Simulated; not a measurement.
# SrSn3Pd: one candidate structure, part 3 of 3

Where does SrSn3Pd go from the start given, cubic perovskite type (Pm-3m, No. 221)?

DFT r2SCAN, scalar-relativistic, plane waves, PAW. Earlier steps stand in the parts before.

**4. Full relaxation**

The input, input.yaml:

```yaml
crystal:
  lattice:
    - [5.9294848199, 0.0, 0.0]
    - [0.0, 5.9294848199, 0.0]
    - [0.0, 0.0, 5.9294848199]
  atoms:
    - { symbol: Sr, position: [0.5, 0.5, 0.5] }
    - { symbol: Sn, position: [0.0, 0.5, 0.5] }
    - { symbol: Sn, position: [0.5, 0.0, 0.5] }
    - { symbol: Sn, position: [0.5, 0.5, 0.0] }
    - { symbol: Pd, position: [0.0, 0.0, 0.0] }
basis:
  ecutwfc: 500
kpoints:
  mp_grid: { grid: [6, 6, 6] }
hamiltonian:
  xc: r2scan
scf:
  occupations: { method: gaussian, width: 0.1 }
output:
  forces: true
  stress: true
  eigenvalues: true
relax:
  adjacent_minimum: "off"
  f_tol: 0.01
  max_steps: 80
  cell: { stress_tol: 0.05 }
```

Command:

```bash
$ dft run input.yaml --threads 1 --pin off --max-ram 2560MiB --backend cpu --events-out ev --progress --plain --runs-dir out
```

Output:

```text
Warning: RAYON_NUM_THREADS=1 ignored (pool sized by the plan → 1); use --threads N
Engine: dft, aarch64-unknown-linux-gnu
Pseudopotentials: kind: paw
Pseudopotential: Sr, paw, valence charge 10, recommended cutoff 500 eV (meta_gga), Sr.paw
Pseudopotential: Sn, paw, valence charge 14, recommended cutoff 500 eV (meta_gga), Sn.paw
Pseudopotential: Pd, paw, valence charge 18, recommended cutoff 500 eV (meta_gga), Pd.paw
Functional definition: r2SCAN
  parameter k0 = 0.174
  parameter k1 = 0.065
  parameter a1 = 4.9479
  exchange = r2scan_x(k0 = k0, k1 = k1, a1 = a1)
  correlation = r2scan_c
Crystal: 5 atoms, lattice volume = 208.474 Å³
Basis set: ecut = 500 eV, 5257 PW (Γ), exchange–correlation on 180×180×180 points (64 copies of the dense FFT grid, shifted against one another)
Bands: 42, of which v1, the nominal top of the filled ones, is band 35 counted from 1 (34 counted from 0)
Symmetry: 48 space group operations
Space group: Pm-3m (ITA 221), of the structure as read, at distance tolerance 5.9e-5 Å
k-points: 20 of 216
Non-local potential: Sr, projectors of the file, l = 0: 3, l = 1: 2, l = 2: 2
Non-local potential: Sn, projectors of the file, l = 0: 2, l = 1: 2, l = 2: 2, l = 3: 2
Non-local potential: Pd, projectors of the file, l = 0: 2, l = 1: 2, l = 2: 2, l = 3: 1
PAW form: soft (Blöchl's): semilocal exchange-correlation on the pseudo side does not see the compensation charge
PAW frozen core: Sr, regenerated for the run's functional (the file was generated under x = pbe(κ = 0.804, μ = 0.2195149727645171), c = pbe(β = 0.06672455060314922))
PAW frozen core: Sn, regenerated for the run's functional (the file was generated under x = pbe(κ = 0.804, μ = 0.2195149727645171), c = pbe(β = 0.06672455060314922))
PAW frozen core: Pd, regenerated for the run's functional (the file was generated under x = pbe(κ = 0.804, μ = 0.2195149727645171), c = pbe(β = 0.06672455060314922))
PAW one-centre angular grid: Sr, 302 points (default); XC on 160 Gauss nodes
PAW one-centre angular grid: Sn, 590 points (default); XC on 249 of its mesh's 2787 points in the sphere
PAW one-centre angular grid: Pd, 590 points (default); XC on 160 Gauss nodes
Initial density: superposition of atomic densities (neutral atoms: chi_scale 0, normalization atom), corrected by the library's trained network
Initial wavefunctions: pseudopotential atomic-orbital guess
Functional: x = r2scan, c = r2scan; τ floored in thin density (d = 2e-4 eV/Å³)
SCF iter   1: F=—  HF=-28649.920352 eV  |F-HF|=—  |Δ(HF+E_count)|=         —  Δρ=1.35e-2  dr2=8.13e-1  dr2_τ=2.55e-2  ethr=1.77e-3  ⟨swp⟩=9.2  Hψ=3947  notcnv=0
preconditioner: auto → LDOS  [metal: Δε(μ)=0.042 eV  Ē_g=4.353 eV  σ=0.100 eV  W_gap=0.23  n_scr=32 (ndim 8)  ℏωp=12.6 eV  f_vac=0.026  D(μ)=5.90/eV (n_scr^D=32)  β→1.0]
SCF iter   2: F=—  HF=-28650.009776 eV  |F-HF|=—  |Δ(HF+E_count)|=   8.94e-2  Δρ=1.34e-2  dr2=6.75e-1  dr2_τ=6.67e-2  ethr=1.16e-3  ⟨swp⟩=3.0  Hψ=1269  notcnv=0  defer=25
SCF iter   3: F=—  HF=-28649.966145 eV  |F-HF|=—  |Δ(HF+E_count)|=   4.36e-2  Δρ=3.56e-3  dr2=6.30e-2  dr2_τ=2.11e-3  ethr=9.64e-4  ⟨swp⟩=2.5  Hψ=1055  notcnv=0  defer=25
SCF iter   4: F=—  HF=-28649.961559 eV  |F-HF|=—  |Δ(HF+E_count)|=   4.59e-3  Δρ=4.50e-4  dr2=6.95e-4  dr2_τ=2.34e-5  ethr=9.00e-5  ⟨swp⟩=1.0  Hψ=1000  notcnv=0  defer=25
SCF iter   5: F=—  HF=-28649.961707 eV  |F-HF|=—  |Δ(HF+E_count)|=   1.48e-4  Δρ=2.29e-4  dr2=1.76e-4  dr2_τ=3.44e-6  ethr=9.93e-7  ⟨swp⟩=2.0  Hψ=1061  notcnv=0  defer=25
SCF iter   6: F=—  HF=-28649.961719 eV  |F-HF|=—  |Δ(HF+E_count)|=   1.20e-5  Δρ=1.13e-4  dr2=5.25e-5  dr2_τ=8.55e-7  ethr=2.51e-7  ⟨swp⟩=3.0  Hψ=1518  notcnv=0  defer=25
SCF iter   7: F=—  HF=-28649.961674 eV  |F-HF|=—  |Δ(HF+E_count)|=   4.44e-5  Δρ=4.83e-5  dr2=6.27e-6  dr2_τ=2.23e-7  ethr=7.50e-8  ⟨swp⟩=2.2  Hψ=1436  notcnv=0  defer=25
SCF iter   8: F=—  HF=-28649.961676 eV  |F-HF|=—  |Δ(HF+E_count)|=   1.19e-6  Δρ=2.33e-5  dr2=3.26e-6  dr2_τ=7.83e-8  ethr=8.96e-9  ⟨swp⟩=2.0  Hψ=1434  notcnv=0  defer=25
SCF iter   9: F=-28649.961676 eV  HF=-28649.961676 eV  |F-HF|=8.71e-9  |Δ(HF+E_count)|=   1.77e-8  Δρ=3.11e-6  dr2=2.25e-8  dr2_τ=2.58e-9  ethr=1.43e-10  ⟨swp⟩=11.4  Hψ=4197  notcnv=0
SCF 1 converged in 9 iterations: F = -28649.961676 eV  dr2 = 2.25e-8
relax step   1: F+E_penalty+E_count = -28649.96167551 eV  Δ(F+E_penalty+E_count) = +0.000e0 eV  max|allowed force component| = 6.632e-29 eV/Å  Δτ_max = 0.0000 Å  P = -0.179 GPa  Ω = 208.474 Å³  (9 SCF iters, dr2 threshold 1.00e-7 eV, accepted)
Crystal: 5 atoms, lattice volume = 207.470 Å³
Initial density: handed on by an earlier stage of this run
Initial wavefunctions: those handed on with the density
iter 1 solved again at ethr=8.36e-6 eV; its pass at ethr=3.10e-3 eV (dr2=5.85e-3 eV) is discarded
SCF iter   1: F=—  HF=-28649.961521 eV  |F-HF|=—  |Δ(HF+E_count)|=         —  Δρ=1.06e-3  dr2=6.20e-3  dr2_τ=5.05e-4  ethr=8.36e-6  ⟨swp⟩=2.0  Hψ=3938  notcnv=0
preconditioner: auto → LDOS  [metal: Δε(μ)=0.036 eV  Ē_g=4.200 eV  σ=0.100 eV  W_gap=0.19  n_scr=32 (ndim 8)  ℏωp=12.6 eV  f_vac=0.025  D(μ)=5.90/eV (n_scr^D=32)  β→1.0]
SCF iter   2: F=—  HF=-28649.962822 eV  |F-HF|=—  |Δ(HF+E_count)|=   1.30e-3  Δρ=3.70e-4  dr2=3.04e-4  dr2_τ=1.57e-4  ethr=8.36e-6  ⟨swp⟩=2.0  Hψ=921  notcnv=0
SCF iter   3: F=—  HF=-28649.962798 eV  |F-HF|=—  |Δ(HF+E_count)|=   2.44e-5  Δρ=2.05e-4  dr2=1.20e-4  dr2_τ=6.80e-6  ethr=4.34e-7  ⟨swp⟩=2.0  Hψ=1543  notcnv=0
SCF iter   4: F=—  HF=-28649.962793 eV  |F-HF|=—  |Δ(HF+E_count)|=   5.29e-6  Δρ=7.72e-5  dr2=2.56e-5  dr2_τ=3.58e-7  ethr=1.72e-7  ⟨swp⟩=2.0  Hψ=913  notcnv=0
SCF iter   5: F=—  HF=-28649.962735 eV  |F-HF|=—  |Δ(HF+E_count)|=   5.72e-5  Δρ=3.00e-5  dr2=2.79e-6  dr2_τ=2.74e-8  ethr=3.65e-8  ⟨swp⟩=1.4  Hψ=851  notcnv=0
SCF iter   6: F=-28649.962736 eV  HF=-28649.962736 eV  |F-HF|=2.79e-8  |Δ(HF+E_count)|=   2.04e-7  Δρ=5.27e-6  dr2=4.55e-8  dr2_τ=4.46e-9  ethr=1.14e-10  ⟨swp⟩=6.8  Hψ=4724  notcnv=0
SCF 2 converged in 6 iterations: F = -28649.962736 eV  dr2 = 4.55e-8
relax step   2: F+E_penalty+E_count = -28649.96273562 eV  Δ(F+E_penalty+E_count) = -1.060e-3 eV  max|allowed force component| = 3.203e-29 eV/Å  Δτ_max = 0.0000 Å  P = -0.109 GPa  Ω = 207.470 Å³  energy of the carried Pulay correction = +1.565e-4 eV  (6 SCF iters, dr2 threshold 8.00e-8 eV, accepted)
Crystal: 5 atoms, lattice volume = 205.914 Å³
Basis set: ecut = 500 eV, 5185 PW (Γ), exchange–correlation on 180×180×180 points (64 copies of the dense FFT grid, shifted against one another)
iter 1 solved again at ethr=2.07e-5 eV; its pass at ethr=3.10e-3 eV (dr2=1.45e-2 eV) is discarded
SCF iter   1: F=—  HF=-28649.960471 eV  |F-HF|=—  |Δ(HF+E_count)|=         —  Δρ=1.67e-3  dr2=1.53e-2  dr2_τ=1.22e-3  ethr=2.07e-5  ⟨swp⟩=2.0  Hψ=3935  notcnv=0
preconditioner: auto → LDOS  [metal: Δε(μ)=0.020 eV  Ē_g=4.214 eV  σ=0.100 eV  W_gap=0.11  n_scr=32 (ndim 8)  ℏωp=12.7 eV  f_vac=0.025  D(μ)=5.77/eV (n_scr^D=32)  β→1.0]
SCF iter   2: F=—  HF=-28649.963631 eV  |F-HF|=—  |Δ(HF+E_count)|=   3.16e-3  Δρ=5.89e-4  dr2=7.69e-4  dr2_τ=3.93e-4  ethr=2.07e-5  ⟨swp⟩=2.0  Hψ=921  notcnv=0
SCF iter   3: F=—  HF=-28649.963574 eV  |F-HF|=—  |Δ(HF+E_count)|=   5.68e-5  Δρ=3.16e-4  dr2=2.84e-4  dr2_τ=1.63e-5  ethr=1.10e-6  ⟨swp⟩=2.0  Hψ=1543  notcnv=0
SCF iter   4: F=—  HF=-28649.963556 eV  |F-HF|=—  |Δ(HF+E_count)|=   1.82e-5  Δρ=1.20e-4  dr2=6.17e-5  dr2_τ=8.56e-7  ethr=4.06e-7  ⟨swp⟩=2.0  Hψ=911  notcnv=0
SCF iter   5: F=—  HF=-28649.963549 eV  |F-HF|=—  |Δ(HF+E_count)|=   6.71e-6  Δρ=4.70e-5  dr2=6.75e-6  dr2_τ=6.80e-8  ethr=8.82e-8  ⟨swp⟩=1.4  Hψ=854  notcnv=0
SCF iter   6: F=—  HF=-28649.963502 eV  |F-HF|=—  |Δ(HF+E_count)|=   4.75e-5  Δρ=8.44e-6  dr2=1.15e-7  dr2_τ=9.80e-9  ethr=9.64e-9  ⟨swp⟩=2.0  Hψ=1470  notcnv=0
SCF iter   7: F=-28649.963502 eV  HF=-28649.963502 eV  |F-HF|=8.32e-9  |Δ(HF+E_count)|=   9.15e-8  Δρ=2.26e-6  dr2=1.51e-8  dr2_τ=3.12e-10  ethr=4.26e-11  ⟨swp⟩=7.9  Hψ=3988  notcnv=0
SCF 3 converged in 7 iterations: F = -28649.963502 eV  dr2 = 1.51e-8
relax step   3: F+E_penalty+E_count = -28649.96350190 eV  Δ(F+E_penalty+E_count) = -7.663e-4 eV  max|allowed force component| = 1.532e-28 eV/Å  Δτ_max = 0.0000 Å  P = +0.003 GPa  Ω = 205.914 Å³  energy of the carried Pulay correction = +4.005e-4 eV  (7 SCF iters, dr2 threshold 2.98e-8 eV, accepted)
Initial wavefunctions: pseudopotential atomic-orbital guess (no wavefunctions were taken with the density)
iter 1 solved again at ethr=9.05e-7 eV; its pass at ethr=3.10e-3 eV (dr2=6.34e-4 eV) is discarded
SCF iter   1: F=—  HF=-28649.963163 eV  |F-HF|=—  |Δ(HF+E_count)|=         —  Δρ=1.94e-5  dr2=1.14e-7  dr2_τ=6.24e-7  ethr=9.05e-7  ⟨swp⟩=3.4  Hψ=6178  notcnv=0
eigensolver tolerance schedule: the retry pair's looser diagonalisation over-reported the residual by 5534.21 of it (diagonalisation noise at an unbounded share of the residual, at the tolerance the schedule requests for it); recorded, not acted on — ethr = c·dr2/N_el stays at c = 1.0e-1
preconditioner: auto → LDOS  [metal: Δε(μ)=0.052 eV  Ē_g=4.224 eV  σ=0.100 eV  W_gap=0.27  n_scr=32 (ndim 8)  ℏωp=12.7 eV  f_vac=0.025  D(μ)=5.79/eV (n_scr^D=32)  β→1.0]
SCF iter   2: F=—  HF=-28649.963118 eV  |F-HF|=—  |Δ(HF+E_count)|=   4.48e-5  Δρ=9.10e-6  dr2=2.01e-7  dr2_τ=1.28e-8  ethr=1.64e-10  ⟨swp⟩=4.0  Hψ=2324  notcnv=0
SCF iter   3: F=—  HF=-28649.963118 eV  |F-HF|=—  |Δ(HF+E_count)|=   2.51e-8  Δρ=1.87e-6  dr2=5.35e-9  dr2_τ=2.50e-9  ethr=1.64e-10  ⟨swp⟩=2.0  Hψ=1534  notcnv=0
SCF iter   4: F=—  HF=-28649.963118 eV  |F-HF|=—  |Δ(HF+E_count)|=  6.55e-10  Δρ=4.00e-7  dr2=3.60e-10  dr2_τ=2.09e-11  ethr=7.64e-12  ⟨swp⟩=2.0  Hψ=1546  notcnv=0
SCF iter   5: F=-28649.963118 eV  HF=-28649.963118 eV  |F-HF|=2.91e-11  |Δ(HF+E_count)|=  6.91e-11  Δρ=1.64e-7  dr2=4.54e-11  dr2_τ=1.51e-12  ethr=1.00e-12  ⟨swp⟩=5.3  Hψ=4278  notcnv=0
SCF 4 converged in 5 iterations: F = -28649.963118 eV  dr2 = 4.54e-11
relax step   4: F+E_penalty+E_count = -28649.96311834 eV  Δ(F+E_penalty+E_count) = +3.836e-4 eV  max|allowed force component| = 1.517e-28 eV/Å  Δτ_max = 0.0000 Å  P = +0.001 GPa  Ω = 205.914 Å³  stress off target by 1.17e-3 GPa  SCF on the basis re-selected at this cell (its energy is not comparable with the rows above)  (5 SCF iters)
basis re-selected at this cell: Δ(F+E_penalty+E_count) = +3.836e-4 eV, ΔP = -0.001 GPa vs the last step (what re-selecting the basis moved, of the pressure what is left beyond the Pulay correction that the steps carried, after the strain that the cell walked since its last selection, with what the two solves' SCF thresholds leave and, on support functions, any second-order correction that the steps lacked; it is no measure of the basis error at this ecutwfc). This SCF's stress stands 1.17e-3 GPa from its target on what of the cell is left free (relax.cell.stress_tol is 5.00e-2 GPa) and its largest allowed force component is 1.52e-28 eV/Å (relax.f_tol is 1.00e-2 eV/Å): within both
SCF converged after 5 iterations
Free energy (F): -28649.963118 eV
Harris-Foulkes:  -28649.963118 eV  (|F-HF|=2.91e-11)
Internal energy: -28649.934156 eV  (E = F + TS)
E sigma→0 (E₀):  -28649.948637 eV
Entropy (-TS):   -0.028962 eV (-5.792 meV/atom)
Fermi energy:    5.148597 eV
--- Per-component energies (eV) ---
  E_band       = -1004.290783
  E_kinetic    = 1318.435512
  E_local      = -7557.291247  (includes V_loc(G=0)·N_el)
  E_nonlocal   = 324.523869
  E_hartree    = 3525.805605
  E_xc         = -1441.093009
  E_vxc        = -714.368761  (∫ρ·V_xc dr)
  E_paw        = -18961.658880  (= ΣΔE_a)
  E_vpaw       = -1474.263171  (= ΣTr[D̂ρ^β])
  E_aug_tail   = 0.000108  (compensation charges beyond the density's cutoff)
  E_vtau       = 47.061898  (kinetic-family band-sum trace: ∫τ·v_τ [+ j·A + Jᵃ·Aᵃ] dr)
  E_ewald      = -5860.263951
  E_core_change = 1.607836  (= ΣΔE_core)
  E_smearing   = -0.028962  (= −TS)
  E_closure    = 0.000000  (closes the sum)
  Σ components = -28649.963118   (vs F -28649.963118, Δ=0.00e0)
--- Forces (eV/Å), atoms counted from 1 ---
  atom   1  Sr     0.00000000     0.00000000     0.00000000
  atom   2  Sn     0.00000000     0.00000000     0.00000000
  atom   3  Sn     0.00000000    -0.00000000     0.00000000
  atom   4  Sn     0.00000000     0.00000000    -0.00000000
  atom   5  Pd     0.00000000     0.00000000    -0.00000000
  max |Σ_I F_I| component: 4.20e-28 eV/Å
--- Stress (GPa, compression-positive) ---
        0.001174       0.000000       0.000000
        0.000000       0.001174      -0.000000
        0.000000      -0.000000       0.001174
  P = ⅓ Tr σ = 0.0012 GPa (0.012 kbar)
--- Band table (eV; the first three rows and the last of 20) ---
  k-point 0: bands = ["-79.5989", "-44.5819", "-44.5819", "-44.5819", "-30.6029", "-17.0128", "-17.0128", "-17.0030", "-16.9853", "-16.9853", "-16.9853", "-16.9753", "-16.9753", "-16.9688", "-16.9688", "-16.9688", "-16.9615", "-16.9540", "-16.9540", "-16.9540", "-12.2847", "-12.2847", "-12.2847", "-2.8359", "-1.2356", "-1.2356", "4.1435", "4.1435", "4.1435", "4.3074", "4.3074", "4.3074", "4.3096", "4.3096", "6.2485", "6.4846", "6.4846", "6.4846", "7.7217", "7.7217", "7.7217", "8.2833"]
  k-point 1: bands = ["-79.5990", "-44.5820", "-44.5820", "-44.5820", "-30.6025", "-17.0217", "-17.0128", "-17.0052", "-16.9851", "-16.9835", "-16.9835", "-16.9753", "-16.9745", "-16.9690", "-16.9689", "-16.9689", "-16.9623", "-16.9563", "-16.9563", "-16.9540", "-12.2832", "-12.2832", "-12.2729", "-2.7372", "-1.2575", "-1.2256", "4.0087", "4.0856", "4.0856", "4.2664", "4.3095", "4.3194", "4.4289", "4.4289", "6.1774", "6.1774", "6.2693", "6.3849", "7.3270", "7.4597", "7.4597", "8.2945"]
  k-point 2: bands = ["-79.5990", "-44.5820", "-44.5820", "-44.5820", "-30.6017", "-17.0428", "-17.0127", "-17.0061", "-16.9848", "-16.9784", "-16.9784", "-16.9752", "-16.9724", "-16.9694", "-16.9690", "-16.9690", "-16.9643", "-16.9622", "-16.9622", "-16.9540", "-12.2803", "-12.2803", "-12.2494", "-2.5090", "-1.3304", "-1.2051", "3.9603", "4.0323", "4.0323", "4.1770", "4.3136", "4.3388", "4.6772", "4.6772", "5.3236", "5.5867", "5.5867", "6.2239", "7.4554", "7.4554", "7.8376", "8.3176"]
  k-point 19: bands = ["-79.5990", "-44.5820", "-44.5820", "-44.5820", "-30.5980", "-17.0583", "-17.0583", "-17.0583", "-16.9780", "-16.9780", "-16.9780", "-16.9747", "-16.9712", "-16.9712", "-16.9712", "-16.9671", "-16.9671", "-16.9585", "-16.9585", "-16.9585", "-12.2257", "-12.2257", "-12.2257", "-1.2123", "-1.2123", "-1.2123", "2.6549", "3.3854", "3.3854", "3.3854", "4.3463", "4.3463", "4.3694", "4.3694", "4.3694", "5.0114", "5.0114", "5.8605", "8.2452", "8.2452", "8.2452", "10.5561"]
--- Relaxed structure (3 steps of the walk, 3 accepted, 1 SCFs on fresh bases) ---
  F+E_penalty+E_count = -28649.96311834 eV   max|allowed force component| = 1.517e-28 eV/Å   (the final SCF, on the basis selected at the relaxed cell)
  cell:  # Å, volume = 205.9137 Å³
    - [5.90511587493022, -2.249425989733529e-34, -6.419766481290786e-35]
    - [-2.249425989733529e-34, 5.90511587493022, 0.0]
    - [-6.419766481290786e-35, 0.0, 5.90511587493022]
  atoms:
    - { symbol: Sr, position: [0.49999999999999994, 0.49999999999999994, 0.49999999999999994] }
    - { symbol: Sn, position: [3.3833918023569658e-37, 0.49999999999999994, 0.49999999999999994] }
    - { symbol: Sn, position: [0.49999999999999994, -1.226479524424249e-37, 0.49999999999999994] }
    - { symbol: Sn, position: [0.49999999999999994, 0.49999999999999994, -6.343859703281038e-39] }
    - { symbol: Pd, position: [-5.075087665212245e-37, -2.74900584810142e-38, 1.4167953111506655e-37] }
```

It took 90 s on 1 thread of Arm Neoverse V2, shared host; peak memory 0.91 GiB.

Relaxation path:

```csv
step,energy from step 1 (eV/cell),largest force component (eV/Å),pressure (GPa),volume (Å³)
1,0.0000,0.0000,-0.18,208.47
2,-0.0011,0.0000,-0.11,207.47
3,-0.0018,0.0000,0.00,205.91
4,-0.0014,0.0000,0.00,205.91
```

Step 1 is the start. Step 4 repeats the geometry before it on a plane-wave basis chosen anew for that cell, so its energy need not be comparable with the rows above.

|  | before | after | change |
| --- | --- | --- | --- |
| a (Å) | 5.929 | 5.905 | -0.4 % |
| b (Å) | 5.929 | 5.905 | -0.4 % |
| c (Å) | 5.929 | 5.905 | -0.4 % |
| volume (Å³/atom) | 41.69 | 41.18 | -1.2 % |
| shortest distance (Å) | 2.965 | 2.953 | -0.4 % |
| space group (0.01 Å) | Pm-3m | Pm-3m | same |

The run keeps the 48 symmetry operations of the start, so it could not have lowered the symmetry.

**5. Variant: hubbard.sites [{species: Pd, l: d, u_eff: 2.0}], hubbard.double_counting fll, dr2_threshold 1.0e-09**

input.yaml: that of step 4 with these lines changed.

```diff
@@ -17,8 +17,10 @@
   xc: r2scan
+  hubbard: { sites: [{ species: Pd, l: d, u_eff: 2.0 }], double_counting: fll }
 scf:
   occupations: { method: gaussian, width: 0.1 }
+  convergence: { dr2_threshold: 1.0e-09 }
 output:
   forces: true
+  eigenvalues: true
   stress: true
-  eigenvalues: true
 relax:
```

Command:

```bash
$ dft run input.yaml --threads 1 --pin off --max-ram 2560MiB --backend cpu --events-out ev --progress --plain --runs-dir out
```

Output, shortened:

```text
Warning: relax.cell: scf.convergence.dr2_threshold = 1e-9 eV is looser than the 5e-10 eV advised for a relaxation that steers and ends on the stress (1e-10 eV for each atom of the cell: 5). What an SCF threshold leaves in a stress goes as its square root, and in the free energy as the [...]
Warning: RAYON_NUM_THREADS=1 ignored (pool sized by the plan → 1); use --threads N
[...]
  cell:  # Å, volume = 208.7551 Å³
    - [5.932153160711968, 1.2538606408771066e-37, -2.407412430484045e-35]
    - [1.2538606408771066e-37, 5.932153160711968, -4.012354050806741e-36]
    - [-2.407412430484045e-35, -4.012354050806741e-36, 5.932153160711968]
  atoms:
    - { symbol: Sr, position: [0.5, 0.5, 0.5] }
    - { symbol: Sn, position: [-2.5375438419250444e-37, 0.5, 0.5] }
    - { symbol: Sn, position: [0.5, 6.661052585053238e-38, 0.5] }
    - { symbol: Sn, position: [0.5, 0.5, -1.3216374176693176e-38] }
    - { symbol: Pd, position: [2.5375438419250453e-37, -4.969356690436546e-38, -7.929824506015765e-39] }
```

Wall time 91 s (1 thread of Arm Neoverse V2, shared host); peak memory 1.1 GiB.

| run | ending | energy change | pressure (GPa) | gap (eV) | force (eV/Å) | cycles | time |
| --- | --- | --- | --- | --- | --- | --- | --- |
| step 4 | converged | 0 | 0.0 | 0.00 | 0.00 | - | 90 s |
| variant | converged | +66.3 meV/atom (Hubbard term changed: no physical gain or loss) | 0.0 | 0.00 | 0.00 | - | 91 s |

Changing the Hubbard U, double counting of the Hubbard term and convergence setting moves the energy by +66.3 meV/atom, and the final volume goes from 205.91 to 208.76 Å³. The U term adds an energy of its own, so the shift says nothing about which run is better.

**6. Results**

The summary covers parts 1 to 3. Changes of volume or cell count from the first structure of part 1.

Formation energies count from the elements, computed with the same settings in runs not shown here.

```
                          quantity                                                                      value
                              cell  a = 5.905 Å, b = 5.905 Å, c = 5.905 Å, α = 90.00°, β = 90.00°, γ = 90.00°
                       space group                                                            Pm-3m (No. 221)
                            volume                                                              41.18 Å³/atom
                   gap on the mesh                                                               none (metal)
formation energy from the elements                                                             +1.367 eV/atom
```

In words: The space group stayed Pm-3m, and from the first guess the volume went from 25.11 to 41.18 Å³/atom. The formation energy of +1.37 eV/atom is positive, so the elements lie lower than this structure; another structure of the compound can lie lower.
